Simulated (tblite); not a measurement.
**C4H4Al− (SMILES C#[C][AlH2-][C]#C) at GFN1-xTB**

Aim: the energy difference between two shapes of C4H4Al− at GFN1-xTB, from 2 runs. Input form: a Python script.

The calculation is run with tblite 0.8.0.

4 further runs of the same task are left out: 4 set aside as unsound or not needed.

## (1) The system as given

C4H4Al− has 9 atoms, charge -1, and is taken as a singlet. As SMILES, `C#[C][AlH2-][C]#C`. The shape was relaxed beforehand at GFN1-xTB.

Bond lengths: C1–C2 1.214 Å, C2–Al3 1.995 Å, Al3–C4 1.995 Å, C4–C5 1.214 Å, C1–H6 1.067 Å, Al3–H7 1.573 Å, Al3–H8 1.573 Å, C5–H9 1.067 Å. Angles: C1–C2–Al3 178.4°, C2–Al3–C4 105.8°, Al3–C4–C5 178.3°, C2–C1–H6 179.8°, C2–Al3–H7 109.1°, C2–Al3–H8 109.1°, C4–Al3–H7 109.0°, C4–Al3–H8 109.1°, C4–C5–H9 179.8°, H7–Al3–H8 114.4°.

## (2) Vibrational wavenumbers at GFN1-xTB

input.xyz

```xyz
9

C      2.274454    -0.120861     1.476241
C      1.482341    -0.201677     0.559873
Al     0.221580    -0.354931    -0.978100
C     -1.540363     0.291258    -0.302448
C     -2.625713     0.682611     0.075154
H      2.968586    -0.048915     2.283894
H      0.705021     0.593775    -2.135901
H      0.093149    -1.867883    -1.388655
H     -3.579066     1.026622     0.409931
```

job.py

```python
import json
import numpy as np
from tblite.interface import Calculator
from tblite.interface import symbols_to_numbers
from ase.data import atomic_masses

symbols = list(map(str, np.loadtxt("input.xyz", skiprows=2, usecols=0, dtype=str, ndmin=1)))
numbers = np.array(symbols_to_numbers(symbols))
positions = np.loadtxt("input.xyz", skiprows=2, usecols=(1, 2, 3), ndmin=2) / 0.5291772

calculator = Calculator("GFN1-xTB", numbers, positions, charge=-1, uhf=0)
calculator.set("verbosity", 0)
calculator.set("accuracy", 0.01)
wfn = calculator.singlepoint()
h = 0.005  # bohr
n = positions.size
H, D = np.zeros((n, n)), np.zeros((n, 3))
for a in range(n):
    g, d = [], []
    for sign in (1, -1):
        x = positions.ravel().copy()
        x[a] += sign * h
        calculator.update(x.reshape(-1, 3))
        y = calculator.singlepoint()
        g.append(y.get('gradient').ravel())
        d.append(y.get('dipole'))
    H[a], D[a] = (g[0] - g[1]) / (2 * h), (d[0] - d[1]) / (2 * h)
mass = np.repeat(atomic_masses[numbers], 3)
H = (H + H.T) / 2 / np.sqrt(np.outer(mass, mass))
# project out translations and rotations
com = positions - atomic_masses[numbers] @ positions / atomic_masses[numbers].sum()
T = [np.tile(v, len(numbers)) for v in np.eye(3)] + [np.cross(com, v).ravel() for v in np.eye(3)]
U, sv, _ = np.linalg.svd((np.array(T) * np.sqrt(mass)).T)
Q = U[:, (sv > 1e-3 * sv.max()).sum():]
w, V = np.linalg.eigh(Q.T @ H @ Q)
freq = np.sign(w) * np.sqrt(np.abs(w)) * 5140.487
inten = (((Q @ V).T / np.sqrt(mass)) @ D) ** 2
inten = inten.sum(axis=1) * 974.88
print(f"E = {wfn.get('energy'):.8f} Eh, max gradient {np.abs(wfn.get('gradient')).max():.2e} Eh/bohr")
print("mode   frequency/cm^-1   IR/(km/mol)")
for i, (v, s) in enumerate(zip(freq, inten), 1):
    print(f"{i:4d} {v:14.2f} {s:14.3f}")
zpe = freq[freq > 0].sum() / 2 / 219474.63
print(f"imaginary modes: {(freq < -10).sum()}, zero-point energy {zpe:.6f} Eh = {zpe * 27.211386:.4f} eV")
out = {k: np.asarray(wfn.get(k)).tolist() for k in ("energy", "gradient", "charges", "dipole", "orbital-energies", "orbital-occupations")}
out.update(symbols=symbols, positions=(positions * 0.529177210903).tolist(), frequencies=freq.tolist(), intensities=inten.tolist(), zpe=zpe)
json.dump(out, open("results.json", "w"))
```

Launch:

```sh
$ python job.py
```

Standard output:

```text
E = -12.00261274 Eh, max gradient 2.81e-05 Eh/bohr
mode   frequency/cm^-1   IR/(km/mol)
   1          73.30          0.362
   2         172.50          0.034
   3         184.06          0.000
   4         185.90          0.001
   5         300.32         28.657
   6         439.40         86.826
   7         470.50        123.388
   8         487.48        334.510
   9         586.12          0.004
  10         666.70        486.943
  11         679.91          0.044
  12         680.39         68.673
  13         681.97         30.646
  14         686.26        294.915
  15         767.92        575.323
  16        1582.17        861.023
  17        1615.37        376.677
  18        2130.83          0.005
  19        2132.40          0.074
  20        3244.52         39.316
  21        3244.87         15.540
imaginary modes: 0, zero-point energy 0.047871 Eh = 1.3026 eV
```

Run time: 0.72 s. Hardware: 1 thread of Intel Xeon at 2.50GHz (Skylake/Cascade Lake), shared host.

## (3) The distorted shape: energy and forces at GFN1-xTB

job.py

```python
"""GFN1-xTB energy and gradient"""
import json
import numpy as np
from tblite.interface import Calculator

symbols = ["C", "C", "Al", "C", "C", "H", "H", "H", "H"]
numbers = np.array([6, 6, 13, 6, 6, 1, 1, 1, 1])
positions = np.array([
    [3.077101, -0.393003, 1.230565],
    [2.290681, -0.475013, 0.312855],
    [0.975211, -0.603453, -1.201545],
    [-0.818669, 0.045287, -0.568275],
    [-1.907019, 0.424307, -0.194945],
    [3.764131, -0.318143, 2.036175],
    [1.476631, 0.302807, -2.442235],
    [0.853341, -2.138663, -1.693565],
    [-3.620210, 1.023930, 0.401240],
]) / 0.529177210903

tb = Calculator("GFN1-xTB", numbers, positions, charge=-1, uhf=0)
tb.set("accuracy", 0.1)
tb.add("spin-polarization", 1.0)
sp = tb.singlepoint()

print(f"E(total): {sp.get('energy') * 27.211386:.8f} eV")
eps = np.atleast_2d(sp.get("orbital-energies")) * 27.211386
occ = np.atleast_2d(sp.get("orbital-occupations"))
filled = occ.sum(axis=0) if eps.shape[0] == 1 else occ[0]
homo = np.nonzero(filled > 0.5)[0].max()
print("  MO   occupation   energy/eV")
for i in range(max(0, homo - 4), min(eps.shape[1], homo + 5)):
    print(f"{i + 1:4d} {filled[i]:10.4f} {eps[0, i]:12.4f}")
mu = sp.get("dipole") * 2.541746
print(f"Dipole moment: {np.linalg.norm(mu):.4f} D, components " + " ".join(f"{c:.4f}" for c in mu))
q = sp.get("charges")
g = sp.get("gradient")
print("atom     charge      dE/dx        dE/dy        dE/dz   (Eh/bohr)")
for i, s in enumerate(symbols):
    print(f"{s:<2}{i + 1:<3} {q[i]:9.4f} {g[i, 0]:12.7f} {g[i, 1]:12.7f} {g[i, 2]:12.7f}")
print(f"gradient norm {np.linalg.norm(g):.6f} Eh/bohr")
out = {k: np.asarray(sp.get(k)).tolist() for k in ("energy", "gradient", "charges", "dipole", "orbital-energies", "orbital-occupations")}
out.update(symbols=symbols, positions=(positions * 0.529177210903).tolist())
json.dump(out, open("results.json", "w"))
```

Launch:

```sh
$ python job.py
```

Standard output:

```text
------------------------------------------------------------
  cycle        total energy    energy error   density error
------------------------------------------------------------
      1     -11.86773385741  -1.2105080E+01   4.2702629E-01
      2     -11.87559886028  -7.8650029E-03   2.5783745E-01
      3     -11.87227545549   3.3234048E-03   4.8296385E-02
      4     -11.87666546777  -4.3900123E-03   5.6856806E-03
      5     -11.87670694725  -4.1479479E-05   2.3364325E-03
      6     -11.87671435005  -7.4028003E-06   5.0684098E-04
      7     -11.87671463287  -2.8281970E-07   8.9315532E-05
      8     -11.87671465864  -2.5764738E-08   3.2672920E-05
      9     -11.87671466043  -1.7876136E-09   5.9444197E-06
     10     -11.87671466045  -2.8679281E-11   1.8348271E-06
------------------------------------------------------------

 total:                                   0.021 sec
E(total): -323.18186704 eV
  MO   occupation   energy/eV
   8     1.0000      -7.6096
   9     1.0000      -7.5755
  10     1.0000      -7.3305
  11     1.0000      -7.1182
  12     1.0000      -6.7870
  13     0.0000      -4.2180
  14     0.0000      -0.9025
  15     0.0000      -0.8940
  16     0.0000      -0.5874
Dipole moment: 4.7675 D, components -2.4377 1.7257 3.7160
atom     charge      dE/dx        dE/dy        dE/dz   (Eh/bohr)
C 1     -0.1512    0.0001976   -0.0001332    0.0000053
C 2     -0.1414    0.0084307   -0.0004649    0.0055251
Al3      0.0378   -0.0059174    0.0042938    0.0087619
C 4     -0.1254    0.0111947   -0.0041895   -0.0051638
C 5     -0.1134    0.0506847   -0.0178584   -0.0179980
H 6      0.0002   -0.0028652   -0.0000126   -0.0026038
H 7     -0.1981    0.0032250    0.0008019   -0.0069598
H 8     -0.1982    0.0015319   -0.0057480   -0.0049601
H 9     -0.1102   -0.0664820    0.0233108    0.0233931
gradient norm 0.096220 Eh/bohr
```

Run time: 0.45 s. Hardware: 1 thread of Intel Xeon at 2.50GHz (Skylake/Cascade Lake), shared host.

## (4) Results

At GFN1-xTB:

| quantity | value |
| --- | --- |
| first shape: total energy | -12.00261 Eh |
| first shape: HOMO energy | -6.60 eV |
| first shape: LUMO energy | -0.63 eV |
| first shape: HOMO–LUMO gap | 5.97 eV |
| first shape: largest force on an atom | 0.002 eV/Å |
| first shape: lowest harmonic wavenumber | 73 cm⁻¹ |
| first shape: highest harmonic wavenumber | 3245 cm⁻¹ |
| first shape: zero-point energy | 125.7 kJ/mol |
| distorted shape: total energy | -11.87671 Eh |
| distorted shape: HOMO energy | -6.79 eV |
| distorted shape: LUMO energy | -4.22 eV |
| distorted shape: HOMO–LUMO gap | 2.57 eV |
| distorted shape: largest force on an atom | 3.817 eV/Å |
| energy change with the atoms displaced | 3.426 eV |

**Reading.** With the atoms displaced the energy rises by 3.43 eV (79 kcal/mol). All 21 modes (first shape) are real, so the shape is a minimum at this level. Mulliken charges (first shape) run from -0.20 on H7 to +0.01 on Al3.
